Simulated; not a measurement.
# HfGe3: from a guess to a relaxed structure, part 2 of 2

Where does this trial cell of HfGe3 go when cell and atoms are let free?

DFT PBE, scalar-relativistic, plane waves, PAW.

## (4) Full relaxation

The end of the coarse run is made exact in the group found at a tolerance of 0.06 Å and reduced to its primitive cell.

input.yaml

```yaml
crystal:
  lattice:
    - [4.1880079881, 0.0, 0.0]
    - [0.0, 4.1880079881, 0.0]
    - [0.0, 0.0, 4.1880079881]
  atoms:
    - { symbol: Hf, position: [0.0, 0.0, 0.0] }
    - { symbol: Ge, position: [0.5, 0.5, 0.0] }
    - { symbol: Ge, position: [0.0, 0.5, 0.5] }
    - { symbol: Ge, position: [0.5, 0.0, 0.5] }
basis:
  ecutwfc: 420
kpoints:
  mp_grid: { grid: [12, 12, 12] }
hamiltonian:
  xc: pbe
scf:
  occupations: { method: gaussian, width: 0.1 }
output:
  forces: true
  stress: true
  eigenvalues: true
relax:
  adjacent_minimum: "off"
  f_tol: 0.01
  max_steps: 80
  cell: { stress_tol: 0.05 }
```

The run is started by

```sh
> dft run input.yaml --threads 1 --pin off --max-ram 2560MiB --backend cpu --events-out ev --progress --plain --runs-dir out
```

The program printed:

```text
Warning: RAYON_NUM_THREADS=1 ignored (pool sized by the plan → 1); use --threads N
Engine: dft, x86_64-unknown-linux-gnu
Pseudopotentials: kind: paw
Pseudopotential: Hf, paw, valence charge 26, recommended cutoff 420 eV (normal), Hf.paw
Pseudopotential: Ge, paw, valence charge 14, recommended cutoff 420 eV (normal), Ge.paw
Functional definition: PBE
  parameter kappa = 0.804
  parameter beta = 0.06672455060314922
  exchange = pbe_x(kappa = kappa, mu = beta*pi^2/3)
  correlation = pbe_c(beta = beta)
Crystal: 4 atoms, lattice volume = 73.455 Å³
Basis set: ecut = 420 eV, 1365 PW (Γ), exchange–correlation on 60×60×60 points (8 copies of the dense FFT grid, shifted against one another)
Bands: 41, of which v1, the nominal top of the filled ones, is band 34 counted from 1 (33 counted from 0)
Symmetry: 48 space group operations
Space group: Pm-3m (ITA 221), of the structure as read, at distance tolerance 4.2e-5 Å
k-points: 84 of 1728
Non-local potential: Hf, projectors of the file, l = 0: 3, l = 1: 2, l = 2: 2, l = 3: 3
Non-local potential: Ge, projectors of the file, l = 0: 2, l = 1: 2, l = 2: 3, l = 3: 1
PAW form: soft (Blöchl's): semilocal exchange-correlation on the pseudo side does not see the compensation charge
PAW one-centre angular grid: Hf, 590 points (default); XC on 64 Gauss nodes
PAW one-centre angular grid: Ge, 590 points (default); XC on 64 Gauss nodes
Initial density: superposition of atomic densities (neutral atoms: chi_scale 0, normalization atom), corrected by the library's trained network
Initial wavefunctions: pseudopotential atomic-orbital guess
Functional: x = pbe(κ = 0.804, μ = 0.2195149727645171), c = pbe(β = 0.06672455060314922)
SCF iter   1: F=—  HF=-28606.501957 eV  |F-HF|=—  |Δ(HF+E_count)|=         —  Δρ=2.63e-3  dr2=9.79e-3  ethr=1.77e-3  ⟨swp⟩=6.0  Hψ=11381  notcnv=0
preconditioner: auto → Kerker (q_TF=auto, 2.693 Å⁻¹)  [metal: Δε(μ)=0.007 eV  Ē_g=20.638 eV  σ=0.100 eV  W_gap=0.04  n_scr=26 (ndim 8)  ℏωp=35.2 eV  f_vac=0.000  D(μ)=2.50/eV (n_scr^D=18)]
SCF iter   2: F=—  HF=-28606.501517 eV  |F-HF|=—  |Δ(HF+E_count)|=   4.40e-4  Δρ=1.72e-3  dr2=4.40e-3  ethr=1.44e-5  ⟨swp⟩=2.0  Hψ=4585  notcnv=0  defer=1
SCF iter   3: F=—  HF=-28606.500555 eV  |F-HF|=—  |Δ(HF+E_count)|=   9.62e-4  Δρ=4.41e-4  dr2=1.73e-4  ethr=6.47e-6  ⟨swp⟩=2.0  Hψ=3979  notcnv=0  defer=1
SCF iter   4: F=—  HF=-28606.500446 eV  |F-HF|=—  |Δ(HF+E_count)|=   1.09e-4  Δρ=2.29e-4  dr2=4.13e-5  ethr=2.55e-7  ⟨swp⟩=2.0  Hψ=5836  notcnv=0  defer=1
SCF iter   5: F=—  HF=-28606.500557 eV  |F-HF|=—  |Δ(HF+E_count)|=   1.11e-4  Δρ=1.11e-4  dr2=8.26e-6  ethr=6.08e-8  ⟨swp⟩=2.0  Hψ=6151  notcnv=0  defer=1
SCF iter   6: F=—  HF=-28606.500555 eV  |F-HF|=—  |Δ(HF+E_count)|=   2.06e-6  Δρ=4.39e-5  dr2=1.28e-6  ethr=1.21e-8  ⟨swp⟩=2.0  Hψ=5892  notcnv=0  defer=1
SCF iter   7: F=—  HF=-28606.500555 eV  |F-HF|=—  |Δ(HF+E_count)|=   1.85e-7  Δρ=1.49e-5  dr2=1.40e-7  ethr=1.88e-9  ⟨swp⟩=2.1  Hψ=4787  notcnv=0  defer=1
SCF iter   8: F=-28606.500556 eV  HF=-28606.500556 eV  |F-HF|=1.07e-9  |Δ(HF+E_count)|=   4.43e-8  Δρ=3.44e-6  dr2=7.01e-9  ethr=1.47e-10  ⟨swp⟩=6.9  Hψ=11736  notcnv=0
SCF 1 converged in 8 iterations: F = -28606.500556 eV  dr2 = 7.01e-9
relax step   1: F+E_penalty+E_count = -28606.50055552 eV  Δ(F+E_penalty+E_count) = +0.000e0 eV  max|allowed force component| = 1.469e-28 eV/Å  Δτ_max = 0.0000 Å  P = +0.259 GPa  Ω = 73.455 Å³  (8 SCF iters, dr2 threshold 1.00e-7 eV, accepted)
Crystal: 4 atoms, lattice volume = 73.884 Å³
Basis set: ecut = 420 eV, 1419 PW (Γ), exchange–correlation on 60×60×60 points (8 copies of the dense FFT grid, shifted against one another)
Initial density: handed on by an earlier stage of this run
Initial wavefunctions: those handed on with the density
iter 1 solved again at ethr=8.47e-7 eV; its pass at ethr=3.10e-3 eV (dr2=5.76e-4 eV) is discarded
SCF iter   1: F=—  HF=-28606.500430 eV  |F-HF|=—  |Δ(HF+E_count)|=         —  Δρ=4.97e-4  dr2=5.42e-4  ethr=8.47e-7  ⟨swp⟩=2.0  Hψ=14059  notcnv=0
preconditioner: auto → Kerker (q_TF=auto, 2.691 Å⁻¹)  [metal: Δε(μ)=0.013 eV  Ē_g=20.602 eV  σ=0.100 eV  W_gap=0.07  n_scr=26 (ndim 8)  ℏωp=35.1 eV  f_vac=0.000  D(μ)=2.59/eV (n_scr^D=18)]
SCF iter   2: F=—  HF=-28606.500339 eV  |F-HF|=—  |Δ(HF+E_count)|=   9.07e-5  Δρ=2.45e-4  dr2=1.25e-4  ethr=7.98e-7  ⟨swp⟩=1.8  Hψ=3636  notcnv=0
SCF iter   3: F=—  HF=-28606.500428 eV  |F-HF|=—  |Δ(HF+E_count)|=   8.91e-5  Δρ=7.86e-5  dr2=8.86e-6  ethr=1.83e-7  ⟨swp⟩=2.0  Hψ=4699  notcnv=0
SCF iter   4: F=—  HF=-28606.500421 eV  |F-HF|=—  |Δ(HF+E_count)|=   6.98e-6  Δρ=3.40e-5  dr2=1.28e-6  ethr=1.30e-8  ⟨swp⟩=2.0  Hψ=6307  notcnv=0
SCF iter   5: F=—  HF=-28606.500421 eV  |F-HF|=—  |Δ(HF+E_count)|=   1.33e-7  Δρ=1.50e-5  dr2=2.15e-7  ethr=1.88e-9  ⟨swp⟩=2.0  Hψ=6296  notcnv=0
SCF iter   6: F=-28606.500421 eV  HF=-28606.500421 eV  |F-HF|=3.47e-8  |Δ(HF+E_count)|=   1.72e-7  Δρ=6.52e-6  dr2=4.33e-8  ethr=2.46e-10  ⟨swp⟩=4.1  Hψ=11839  notcnv=0
SCF 2 converged in 6 iterations: F = -28606.500421 eV  dr2 = 4.33e-8
relax step   2: F+E_penalty+E_count = -28606.50042123 eV  Δ(F+E_penalty+E_count) = +1.343e-4 eV  max|allowed force component| = 2.334e-29 eV/Å  Δτ_max = 0.0000 Å  P = -0.267 GPa  Ω = 73.884 Å³  energy of the carried Pulay correction = -1.189e-4 eV  (6 SCF iters, dr2 threshold 1.67e-7 eV, rejected (line search))
Crystal: 4 atoms, lattice volume = 73.666 Å³
iter 1 solved again at ethr=2.08e-7 eV; its pass at ethr=3.10e-3 eV (dr2=1.41e-4 eV) is discarded
SCF iter   1: F=—  HF=-28606.500590 eV  |F-HF|=—  |Δ(HF+E_count)|=         —  Δρ=2.51e-4  dr2=1.37e-4  ethr=2.08e-7  ⟨swp⟩=2.0  Hψ=14057  notcnv=0
preconditioner: auto → Kerker (q_TF=auto, 2.692 Å⁻¹)  [metal: Δε(μ)=0.012 eV  Ē_g=20.604 eV  σ=0.100 eV  W_gap=0.07  n_scr=26 (ndim 8)  ℏωp=35.1 eV  f_vac=0.000  D(μ)=2.61/eV (n_scr^D=18)]
SCF iter   2: F=—  HF=-28606.500570 eV  |F-HF|=—  |Δ(HF+E_count)|=   2.03e-5  Δρ=1.22e-4  dr2=3.05e-5  ethr=2.02e-7  ⟨swp⟩=1.8  Hψ=3644  notcnv=0
SCF iter   3: F=—  HF=-28606.500668 eV  |F-HF|=—  |Δ(HF+E_count)|=   9.82e-5  Δρ=3.95e-5  dr2=2.32e-6  ethr=4.49e-8  ⟨swp⟩=2.0  Hψ=4698  notcnv=0
SCF iter   4: F=—  HF=-28606.500666 eV  |F-HF|=—  |Δ(HF+E_count)|=   2.22e-6  Δρ=1.67e-5  dr2=2.92e-7  ethr=3.42e-9  ⟨swp⟩=2.0  Hψ=6306  notcnv=0
SCF iter   5: F=—  HF=-28606.500666 eV  |F-HF|=—  |Δ(HF+E_count)|=   4.42e-8  Δρ=7.26e-6  dr2=4.49e-8  ethr=4.29e-10  ⟨swp⟩=2.0  Hψ=6299  notcnv=0
SCF iter   6: F=—  HF=-28606.500666 eV  |F-HF|=—  |Δ(HF+E_count)|=   4.08e-8  Δρ=3.09e-6  dr2=9.61e-9  ethr=6.60e-11  ⟨swp⟩=2.0  Hψ=6235  notcnv=0
SCF iter   7: F=—  HF=-28606.500666 eV  |F-HF|=—  |Δ(HF+E_count)|=  1.96e-10  Δρ=1.11e-6  dr2=1.61e-9  ethr=1.41e-11  ⟨swp⟩=2.0  Hψ=6300  notcnv=0
SCF iter   8: F=—  HF=-28606.500666 eV  |F-HF|=—  |Δ(HF+E_count)|=  1.16e-10  Δρ=3.47e-7  dr2=1.08e-10  ethr=2.37e-12  ⟨swp⟩=2.0  Hψ=6242  notcnv=0
SCF iter   9: F=-28606.500666 eV  HF=-28606.500666 eV  |F-HF|=1.46e-11  |Δ(HF+E_count)|=  1.46e-11  Δρ=8.53e-8  dr2=5.98e-12  ethr=1.00e-12  ⟨swp⟩=4.1  Hψ=11620  notcnv=0
SCF 3 converged in 9 iterations: F = -28606.500666 eV  dr2 = 5.98e-12
relax step   3: F+E_penalty+E_count = -28606.50066574 eV  Δ(F+E_penalty+E_count) = -1.102e-4 eV  max|allowed force component| = 1.627e-30 eV/Å  Δτ_max = 0.0000 Å  P = -0.001 GPa  Ω = 73.666 Å³  energy of the carried Pulay correction = -5.839e-5 eV  (9 SCF iters, accepted)
Initial wavefunctions: pseudopotential atomic-orbital guess (no wavefunctions were taken with the density)
iter 1 solved again at ethr=1.56e-8 eV; its pass at ethr=3.10e-3 eV (dr2=1.06e-5 eV) is discarded
SCF iter   1: F=—  HF=-28606.499512 eV  |F-HF|=—  |Δ(HF+E_count)|=         —  Δρ=6.45e-4  dr2=6.31e-6  ethr=1.56e-8  ⟨swp⟩=3.1  Hψ=20600  notcnv=0
preconditioner: auto → Kerker (q_TF=auto, 2.692 Å⁻¹)  [metal: Δε(μ)=0.011 eV  Ē_g=20.606 eV  σ=0.100 eV  W_gap=0.06  n_scr=26 (ndim 8)  ℏωp=35.1 eV  f_vac=0.000  D(μ)=2.60/eV (n_scr^D=18)]
SCF iter   2: F=—  HF=-28606.500438 eV  |F-HF|=—  |Δ(HF+E_count)|=   9.26e-4  Δρ=3.28e-4  dr2=1.63e-6  ethr=9.28e-9  ⟨swp⟩=1.2  Hψ=3458  notcnv=0
SCF iter   3: F=—  HF=-28606.500718 eV  |F-HF|=—  |Δ(HF+E_count)|=   2.80e-4  Δρ=3.22e-6  dr2=5.46e-9  ethr=2.39e-9  ⟨swp⟩=1.0  Hψ=3444  notcnv=0
SCF iter   4: F=—  HF=-28606.500718 eV  |F-HF|=—  |Δ(HF+E_count)|=   7.36e-9  Δρ=9.94e-7  dr2=6.47e-10  ethr=8.02e-12  ⟨swp⟩=3.0  Hψ=6862  notcnv=0
SCF iter   5: F=—  HF=-28606.500718 eV  |F-HF|=—  |Δ(HF+E_count)|=  2.55e-10  Δρ=4.16e-7  dr2=1.22e-10  ethr=1.00e-12  ⟨swp⟩=2.0  Hψ=5575  notcnv=0
SCF iter   6: F=-28606.500718 eV  HF=-28606.500718 eV  |F-HF|=1.46e-11  |Δ(HF+E_count)|=  1.46e-11  Δρ=1.08e-7  dr2=1.03e-11  ethr=1.00e-12  ⟨swp⟩=4.0  Hψ=11280  notcnv=0
SCF 4 converged in 6 iterations: F = -28606.500718 eV  dr2 = 1.03e-11
relax step   4: F+E_penalty+E_count = -28606.50071825 eV  Δ(F+E_penalty+E_count) = -5.252e-5 eV  max|allowed force component| = 7.823e-30 eV/Å  Δτ_max = 0.0000 Å  P = -0.001 GPa  Ω = 73.666 Å³  stress off target by 1.21e-3 GPa  SCF on the basis re-selected at this cell (its energy is not comparable with the rows above)  (6 SCF iters)
basis re-selected at this cell: Δ(F+E_penalty+E_count) = -5.252e-5 eV, ΔP = +0.000 GPa vs the last step (what re-selecting the basis moved, of the pressure what is left beyond the Pulay correction that the steps carried, after the strain that the cell walked since its last selection, with what the two solves' SCF thresholds leave and, on support functions, any second-order correction that the steps lacked; it is no measure of the basis error at this ecutwfc). This SCF's stress stands 1.21e-3 GPa from its target on what of the cell is left free (relax.cell.stress_tol is 5.00e-2 GPa) and its largest allowed force component is 7.82e-30 eV/Å (relax.f_tol is 1.00e-2 eV/Å): within both
SCF converged after 6 iterations
Free energy (F): -28606.500718 eV
Harris-Foulkes:  -28606.500718 eV  (|F-HF|=1.46e-11)
Internal energy: -28606.487716 eV  (E = F + TS)
E sigma→0 (E₀):  -28606.494217 eV
Entropy (-TS):   -0.013003 eV (-3.251 meV/atom)
Fermi energy:    15.249080 eV
--- Per-component energies (eV) ---
  E_band       = -290.835573
  E_kinetic    = 755.817103
  E_local      = -11588.062043  (includes V_loc(G=0)·N_el)
  E_nonlocal   = 4.575689
  E_hartree    = 5249.019968
  E_xc         = -527.612335
  E_vxc        = -461.154444  (∫ρ·V_xc dr)
  E_paw        = -12978.991008  (= ΣΔE_a)
  E_vpaw       = 499.947081  (= ΣTr[D̂ρ^β])
  E_aug_tail   = 0.000845  (compensation charges beyond the density's cutoff)
  E_ewald      = -9521.235934
  E_smearing   = -0.013003  (= −TS)
  E_closure    = 0.000000  (closes the sum)
  Σ components = -28606.500718   (vs F -28606.500718, Δ=0.00e0)
--- Forces (eV/Å), atoms counted from 1 ---
  atom   1  Hf    -0.00000000     0.00000000    -0.00000000
  atom   2  Ge     0.00000000    -0.00000000     0.00000000
  atom   3  Ge    -0.00000000     0.00000000     0.00000000
  atom   4  Ge     0.00000000     0.00000000    -0.00000000
  max |Σ_I F_I| component: 6.57e-30 eV/Å
--- Stress (GPa, compression-positive) ---
       -0.001214      -0.000000       0.000000
       -0.000000      -0.001214       0.000000
        0.000000       0.000000      -0.001214
  P = ⅓ Tr σ = -0.0012 GPa (-0.012 kbar)
--- Band table (eV; the first three rows and the last of 84) ---
  k-point 0: bands = ["-47.8717", "-16.5139", "-16.5139", "-16.5139", "-9.6566", "-9.6445", "-9.6445", "-9.6445", "-9.5598", "-9.5598", "-9.5391", "-9.5391", "-9.5203", "-9.5203", "-9.5203", "-9.4875", "-9.4875", "-9.4875", "-9.4494", "2.1404", "2.1404", "2.1404", "2.1422", "2.1422", "2.1422", "2.1532", "2.1544", "8.7363", "8.7363", "11.4122", "11.4122", "11.4122", "15.6711", "15.6711", "15.6711", "15.8234", "16.6803", "16.6803", "17.2313", "17.2313", "17.2313"]
  k-point 1: bands = ["-47.8717", "-16.5159", "-16.5139", "-16.5139", "-9.6548", "-9.6442", "-9.6419", "-9.6419", "-9.5606", "-9.5593", "-9.5392", "-9.5381", "-9.5206", "-9.5200", "-9.5200", "-9.4902", "-9.4902", "-9.4875", "-9.4506", "2.1401", "2.1405", "2.1405", "2.1413", "2.1423", "2.1423", "2.1532", "2.2179", "8.4242", "8.7857", "11.4210", "11.4210", "11.6204", "15.4394", "15.4394", "15.6854", "15.7714", "16.0747", "16.7535", "17.5823", "17.5823", "18.1768"]
  k-point 2: bands = ["-47.8716", "-16.5214", "-16.5139", "-16.5139", "-9.6496", "-9.6433", "-9.6344", "-9.6344", "-9.5633", "-9.5581", "-9.5392", "-9.5347", "-9.5214", "-9.5192", "-9.5192", "-9.4981", "-9.4981", "-9.4875", "-9.4543", "2.1393", "2.1405", "2.1410", "2.1410", "2.1429", "2.1429", "2.1531", "2.4054", "7.7090", "8.9313", "11.4427", "11.4427", "12.0830", "14.7087", "15.0519", "15.0519", "15.7251", "16.5416", "17.1841", "18.2749", "18.2749", "19.3299"]
  k-point 83: bands = ["-47.8707", "-16.5342", "-16.5342", "-16.5342", "-9.6151", "-9.6151", "-9.6151", "-9.5792", "-9.5792", "-9.5792", "-9.5689", "-9.5594", "-9.5594", "-9.5594", "-9.5043", "-9.5043", "-9.4696", "-9.4696", "-9.4696", "2.1418", "2.1418", "2.1418", "2.1444", "2.1444", "2.1444", "2.1485", "6.4922", "6.4922", "6.4922", "9.1979", "10.5571", "10.5571", "10.5571", "14.5939", "17.0503", "17.0503", "18.1795", "18.1795", "18.1795", "21.6511", "21.6511"]
--- Relaxed structure (3 steps of the walk, 2 accepted, 1 SCFs on fresh bases) ---
  F+E_penalty+E_count = -28606.50071825 eV   max|allowed force component| = 7.823e-30 eV/Å   (the final SCF, on the basis selected at the relaxed cell)
  cell:  # Å, volume = 73.6656 Å³
    - [4.192003580530187, 5.135813185032629e-34, 0.0]
    - [5.7777898331617076e-34, 4.192003580530187, 0.0]
    - [0.0, 0.0, 4.192003580530187]
  atoms:
    - { symbol: Hf, position: [-2.428884125074882e-46, -8.168892797337047e-48, -5.663765672820352e-48] }
    - { symbol: Ge, position: [0.5, 0.5, 2.9190176929151047e-47] }
    - { symbol: Ge, position: [-6.165533633240677e-47, 0.5, 0.5] }
    - { symbol: Ge, position: [0.5, 2.668488286556048e-47, 0.5] }
```

Run time: 1.8 min. Hardware: 1 thread of Intel Xeon at 2.50GHz (Skylake/Cascade Lake), shared host; peak memory 0.52 GiB.

Step by step:

```
step  E - E(step 1) (eV/cell)  largest force component (eV/Å)  pressure (GPa)  volume (Å³)
   1                   0.0000                          0.0000            0.26        73.46
   2                   0.0001                          0.0000           -0.27        73.88
   3                  -0.0001                          0.0000            0.00        73.67
   4                  -0.0002                          0.0000            0.00        73.67
```

Step 1 is the start. Step 4 repeats the geometry before it on a plane-wave basis chosen anew for that cell, so its energy need not be comparable with the rows above. Step 2 was tried and not accepted.

|  | before | after | change |
| --- | --- | --- | --- |
| a (Å) | 4.188 | 4.192 | +0.1 % |
| b (Å) | 4.188 | 4.192 | +0.1 % |
| c (Å) | 4.188 | 4.192 | +0.1 % |
| volume (Å³/atom) | 18.36 | 18.42 | +0.3 % |
| shortest distance (Å) | 2.961 | 2.964 | +0.1 % |
| space group (0.01 Å) | Pm-3m | Pm-3m | same |

Forces and stress were held to the start's 48 operations: a distortion of lower symmetry was not tested.

## (5) Changing settings: lower_state_search off

Edit input.yaml of step 4 so:

```diff
@@ -18,6 +18,7 @@
   occupations: { method: gaussian, width: 0.1 }
+  lower_state_search: "off"
 output:
   forces: true
+  eigenvalues: true
   stress: true
-  eigenvalues: true
 relax:
```

The run is started by

```sh
> dft run input.yaml --threads 1 --pin off --max-ram 2560MiB --backend cpu --events-out ev --progress --plain --runs-dir out
```

The program printed, cut to the lines that bear on the results:

```text
Warning: RAYON_NUM_THREADS=1 ignored (pool sized by the plan → 1); use --threads N
[...]
Pseudopotentials: kind: paw
Pseudopotential: Hf, paw, valence charge 26, recommended cutoff 420 eV (normal), Hf.paw
Pseudopotential: Ge, paw, valence charge 14, recommended cutoff 420 eV (normal), Ge.paw
Functional definition: PBE
[...]
Crystal: 4 atoms, lattice volume = 73.455 Å³
Basis set: ecut = 420 eV, 1365 PW (Γ), exchange–correlation on 60×60×60 points (8 copies of the dense FFT grid, shifted against one another)
Bands: 41, of which v1, the nominal top of the filled ones, is band 34 counted from 1 (33 counted from 0)
Symmetry: 48 space group operations
Space group: Pm-3m (ITA 221), of the structure as read, at distance tolerance 4.2e-5 Å
k-points: 84 of 1728
[...]
SCF iter   1: F=—  HF=-28606.501957 eV  |F-HF|=—  |Δ(HF+E_count)|=         —  Δρ=2.63e-3  dr2=9.79e-3  ethr=1.77e-3  ⟨swp⟩=6.0  Hψ=11381  notcnv=0
[...]
  atom   4  Ge     0.00000000     0.00000000    -0.00000000
[...]
--- Stress (GPa, compression-positive) ---
       -0.001214      -0.000000       0.000000
       -0.000000      -0.001214       0.000000
        0.000000       0.000000      -0.001214
  P = ⅓ Tr σ = -0.0012 GPa (-0.012 kbar)
--- Band table (eV; the first three rows and the last of 84) ---
[...]
--- Relaxed structure (3 steps of the walk, 2 accepted, 1 SCFs on fresh bases) ---
  F+E_penalty+E_count = -28606.50071825 eV   max|allowed force component| = 7.823e-30 eV/Å   (the final SCF, on the basis selected at the relaxed cell)
  cell:  # Å, volume = 73.6656 Å³
    - [4.192003580530187, 5.135813185032629e-34, 0.0]
    - [5.7777898331617076e-34, 4.192003580530187, 0.0]
    - [0.0, 0.0, 4.192003580530187]
  atoms:
    - { symbol: Hf, position: [-2.428884125074882e-46, -8.168892797337047e-48, -5.663765672820352e-48] }
    - { symbol: Ge, position: [0.5, 0.5, 2.9190176929151047e-47] }
    - { symbol: Ge, position: [-6.165533633240677e-47, 0.5, 0.5] }
    - { symbol: Ge, position: [0.5, 2.668488286556048e-47, 0.5] }
```

Wall time 2 min (1 thread of Intel Xeon at 2.50GHz (Skylake/Cascade Lake), shared host); peak memory 0.52 GiB.

```tsv
run	ending	energy change	pressure (GPa)	gap (eV)	force (eV/Å)	cycles	time
step 4	converged	0	0.0	0.00	0.00	-	1.8 min
variant	converged	0.0 meV/atom	0.0	0.00	0.00	-	2 min
```

The changed input (search for lower states) leaves the energy the same to the digits printed.

## (6) Outcome

The summary covers parts 1 to 2. Changes of volume or cell count from the first structure of part 1.

| quantity | value |
| --- | --- |
| symmetry at the end (tolerance 0.05 Å) | space group Pm-3m (No. 221) |
| conventional cell | a = 4.192 Å, b = 4.192 Å, c = 4.192 Å, α = 90.00°, β = 90.00°, γ = 90.00° |
| volume | 18.42 Å³/atom |
| energy over the elements | -0.05 eV/atom |
| gap on the mesh | none (metal) |

In words: The symmetry goes from space group P4/mmm (No. 123) to space group Pm-3m (No. 221), and the volume per atom shrinks by 5.3 % from the first guess. The formation energy of this structure is too near zero to say whether it is bound against the elements. No finished test with a distortion of lower symmetry is shown, so the end may be a saddle point. The runs treat Hf without spin-orbit coupling.
